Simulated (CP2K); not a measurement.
# C2H7FSi2 (SMILES F[Si]1([SiH3])CC1) at GFN2-xTB

Aim: the energy difference between two shapes of C2H7FSi2 at GFN2-xTB, from 2 runs. 

Program for the calculation: CP2K 2026.2.

1 further run of the same task is left out (set aside as unsound or not needed).

## 1. The structure to begin with

C2H7FSi2: 12 atoms, total charge 0, spin state singlet. As SMILES, `F[Si]1([SiH3])CC1`. Geometry: a rough force-field guess.

Bond lengths: F1–Si2 1.549 Å, Si2–Si3 2.207 Å, Si2–C4 1.895 Å, Si2–C5 1.835 Å, C4–C5 1.509 Å, Si3–H6 1.508 Å, Si3–H7 1.535 Å, Si3–H8 1.478 Å, C4–H9 1.143 Å, C4–H10 1.021 Å, C5–H11 1.057 Å, C5–H12 1.047 Å. Some angles: F1–Si2–Si3 119.5°, F1–Si2–C4 111.9°, F1–Si2–C5 115.7°, Si3–Si2–C4 111.9°, Si3–Si2–C5 124.6°, C4–Si2–C5 47.7°, Si2–C4–C5 64.1°, Si2–C5–C4 68.2°, Si2–Si3–H6 113.4°, Si2–Si3–H7 112.6°.

## 2. Energy and forces at GFN2-xTB

The input, molecule.xyz:

```xyz
12

F     -2.105800    -0.591400     0.651400
Si    -0.641000    -0.401600     0.183600
Si     0.996200    -0.548300     1.656400
C     -0.448700     1.113200    -0.937900
C     -0.400100    -0.228100    -1.627200
H      1.026600     0.599700     2.634100
H      2.383500    -0.539000     0.999400
H      0.997400    -1.792900     2.453600
H     -1.447100     1.667400    -0.983400
H      0.368000     1.708800    -0.792200
H      0.555200    -0.502400    -1.987800
H     -1.207200    -0.540600    -2.215800
```

The input, job.inp:

```
&GLOBAL
 PROJECT job
 RUN_TYPE ENERGY_FORCE
 PRINT_LEVEL MEDIUM
&END GLOBAL

&FORCE_EVAL
 METHOD QS
 &DFT
  CHARGE 0
  MULTIPLICITY 1
  &QS
   METHOD XTB
   EPS_DEFAULT 1.0E-10
   &XTB
    GFN_TYPE TBLITE
    &TBLITE
     METHOD GFN2
    &END TBLITE
    CHECK_ATOMIC_CHARGES F
   &END XTB
  &END QS
  &POISSON
   PERIODIC NONE
   POISSON_SOLVER ANALYTIC
  &END POISSON
  &SCF
   SCF_GUESS ATOMIC
   EPS_SCF 1.0E-07
   MAX_SCF 150
   ADDED_MOS 4
   &DIAGONALIZATION
    ALGORITHM STANDARD
   &END DIAGONALIZATION
   &MIXING
    METHOD DIRECT_P_MIXING
    ALPHA 0.4
   &END MIXING
  &END SCF
  &PRINT
   &MOMENTS
    PERIODIC F
    REFERENCE COM
    MAX_MOMENT 1
   &END MOMENTS
   &MO ON
    ENERGIES T
    OCCUPATION_NUMBERS T
    NDIGITS 6
    &EACH
     QS_SCF 0
    &END EACH
    ADD_LAST NUMERIC
   &END MO
   &HIRSHFELD OFF
   &END HIRSHFELD
  &END PRINT
 &END DFT
 &SUBSYS
  &CELL
   ABC [angstrom] 14.5 13.5 14.8
   PERIODIC NONE
  &END CELL
  &TOPOLOGY
   COORD_FILE_NAME molecule.xyz
   COORD_FILE_FORMAT XYZ
   &CENTER_COORDINATES
   &END CENTER_COORDINATES
  &END TOPOLOGY
 &END SUBSYS
 &PRINT
  &FORCES ON
  &END FORCES
 &END PRINT
&END FORCE_EVAL
```

Command:

```
OMP_NUM_THREADS=1 cp2k.psmp -i job.inp > job.out 2>&1
```

The program printed:

```text
CP2K| version string:                                       CP2K version 2026.2
[...]
 GLOBAL| Method name                                                        CP2K
[...]
 GLOBAL| Run type                                                   ENERGY_FORCE
[...]
                             - Atoms:                                         12
[...]
                             - Spherical basis functions:                     37
[...]
 Number of electrons:                                                         30
[...]
  *** SCF run converged in    24 steps ***
[...]
  Fermi energy:                                                -0.25655293431705
[...]
 TB_DIPOLE| Moment [Debye]          1.07117651      -0.75150923       0.68806767
 TB_DIPOLE| Derivative [a.u.]       0.00000000       0.00000000       0.00000000
[...]
 ENERGY| Total FORCE_EVAL ( QS ) energy [hartree]            -16.005603122650154
 FORCES| Atomic forces [hartree/bohr]
 FORCES|   Atom     x               y               z               |f|
 FORCES|      1 -5.09783902E-02 -8.49819821E-03  1.52610364E-02   5.38879845E-02
 FORCES|      2  3.56803387E-02  7.47971611E-03 -1.01015980E-03   3.64698937E-02
 FORCES|      3  3.91805539E-02 -3.95388251E-04  2.36200093E-02   4.57512511E-02
 FORCES|      4 -7.42296249E-02 -4.78160827E-03  1.62280592E-02   7.61331130E-02
 FORCES|      5  1.10197790E-02 -5.39071575E-04 -7.78750251E-04   1.10604059E-02
 FORCES|      6 -1.18364264E-03 -9.22268069E-03 -7.92024680E-03   1.22143014E-02
 FORCES|      7 -1.80753211E-02  8.12243082E-04  5.77235978E-03   1.89920275E-02
 FORCES|      8 -2.36043312E-03  3.60688725E-03 -2.16487212E-03   4.82368650E-03
 FORCES|      9  3.06041902E-02 -9.79035875E-03 -8.77887678E-03   3.33097022E-02
 FORCES|     10  3.34553623E-02  2.47745888E-02 -7.34338227E-03   4.22725298E-02
 FORCES|     11  1.22872002E-02 -3.27569227E-03 -1.25871457E-02   1.78925036E-02
 FORCES|     12 -1.54000122E-02 -1.70437272E-04 -2.02980309E-02   2.54793933E-02
 FORCES| Sum    -1.40512602E-16 -8.98532550E-17  0.00000000E+00
[...]
```

Wall time 0.5 s (1 thread of Arm Neoverse N1, shared host); peak memory 0.14 GiB.

## 3. The distorted shape

The input, molecule.xyz:

```xyz
12

F     -2.058563    -0.564607     0.644316
Si    -0.638505    -0.426727     0.201972
Si     0.980372    -0.522031     1.662387
C     -0.445007     1.101963    -0.917871
C     -0.367760    -0.207544    -1.623538
H      1.008917     0.598373     2.659958
H      2.373493    -0.512291     0.985769
H      0.971888    -1.791065     2.451694
H     -1.461139     1.679765    -0.979487
H      0.423310     1.704211    -0.767279
H      0.564352    -0.496000    -1.988785
H     -1.186394    -0.510766    -2.218724
```

job.inp: that of step 2 with these lines changed.

```diff
@@ -1,7 +1 @@
-&GLOBAL
- PROJECT job
- RUN_TYPE ENERGY_FORCE
- PRINT_LEVEL MEDIUM
-&END GLOBAL
-
 &FORCE_EVAL
@@ -9,4 +3,2 @@
  &DFT
-  CHARGE 0
-  MULTIPLICITY 1
   &QS
@@ -60,3 +52,3 @@
   &CELL
-   ABC [angstrom] 14.5 13.5 14.8
+   ABC 14.4 13.5 14.9
    PERIODIC NONE
@@ -75 +67,7 @@
 &END FORCE_EVAL
+
+&GLOBAL
+ PROJECT job
+ RUN_TYPE ENERGY_FORCE
+ PRINT_LEVEL MEDIUM
+&END GLOBAL
```

Command:

```
OMP_NUM_THREADS=1 cp2k.psmp job.inp > job.out
```

The program printed:

```text
CP2K| version string:                                       CP2K version 2026.2
[...]
 GLOBAL| Method name                                                        CP2K
[...]
 GLOBAL| Run type                                                   ENERGY_FORCE
[...]
                             - Atoms:                                         12
[...]
                             - Spherical basis functions:                     37
[...]
 Number of electrons:                                                         30
[...]
  *** SCF run converged in    23 steps ***
[...]
  Fermi energy:                                                -0.25896983319554
[...]
 TB_DIPOLE| Moment [Debye]          0.81956134      -0.85213932       0.79037015
 TB_DIPOLE| Derivative [a.u.]       0.00000000       0.00000000       0.00000000
[...]
 ENERGY| Total FORCE_EVAL ( QS ) energy [hartree]            -15.995370974936826
 FORCES| Atomic forces [hartree/bohr]
 FORCES|   Atom     x               y               z               |f|
 FORCES|      1 -1.10677368E-01 -1.40602240E-02  3.35828028E-02   1.16511692E-01
 FORCES|      2  8.61566913E-02  1.65022328E-02 -3.89330324E-02   9.59743724E-02
 FORCES|      3  4.93157552E-02 -6.78922515E-03  3.06839402E-02   5.84777006E-02
 FORCES|      4 -4.86577499E-02  2.35139794E-02  2.33196948E-02   5.88582366E-02
 FORCES|      5 -9.61523477E-03 -7.80655055E-03  3.80975287E-03   1.29579778E-02
 FORCES|      6 -9.05638982E-04 -7.40115195E-03 -7.16724054E-03   1.03424644E-02
 FORCES|      7 -2.03683755E-02  9.33518988E-04  7.93564586E-03   2.18795945E-02
 FORCES|      8 -1.48106391E-03  7.44938861E-03 -4.07353948E-03   8.61862314E-03
 FORCES|      9  4.12136873E-02 -1.52141712E-02 -6.99933562E-03   4.44862869E-02
 FORCES|     10  2.39406564E-03  6.70286407E-03 -1.09268795E-02   1.30405764E-02
 FORCES|     11  2.31677898E-02 -4.37219387E-03 -1.54185406E-02   2.81707998E-02
 FORCES|     12 -1.05425580E-02  5.41532809E-04 -1.58132685E-02   1.90131073E-02
 FORCES| Sum     5.89805982E-17  8.91214186E-17 -2.08166817E-17
[...]
```

Wall time 0.52 s (1 thread of Arm Neoverse N1, shared host); peak memory 0.14 GiB.

## 4. Summary of results

At GFN2-xTB:

| quantity | value |
| --- | --- |
| first shape: total energy | -16.00560 Eh |
| first shape: dipole moment (from atomic charges alone) | 1.48 D |
| first shape: HOMO energy | -9.19 eV |
| first shape: LUMO energy | -6.09 eV |
| first shape: HOMO–LUMO gap | 3.11 eV |
| first shape: largest force on an atom | 3.915 eV/Å |
| distorted shape: total energy | -15.99537 Eh |
| distorted shape: dipole moment (from atomic charges alone) | 1.42 D |
| distorted shape: HOMO energy | -9.08 eV |
| distorted shape: LUMO energy | -6.15 eV |
| distorted shape: HOMO–LUMO gap | 2.93 eV |
| distorted shape: largest force on an atom | 5.991 eV/Å |
| energy change with the atoms displaced | 0.278 eV |

In words: With the atoms displaced the energy rises by 0.28 eV (6.4 kcal/mol). The first shape isn't relaxed at this level, so the change isn't measured from a minimum. The largest force (first shape) is 3.91 eV/Å: the shape isn't a stationary point for this species at this level. The dipole (first shape) comes from point charges on the atoms alone, without atomic dipoles, so it is partial. The dipole (distorted shape) comes from point charges on the atoms alone, without atomic dipoles, so it is partial.
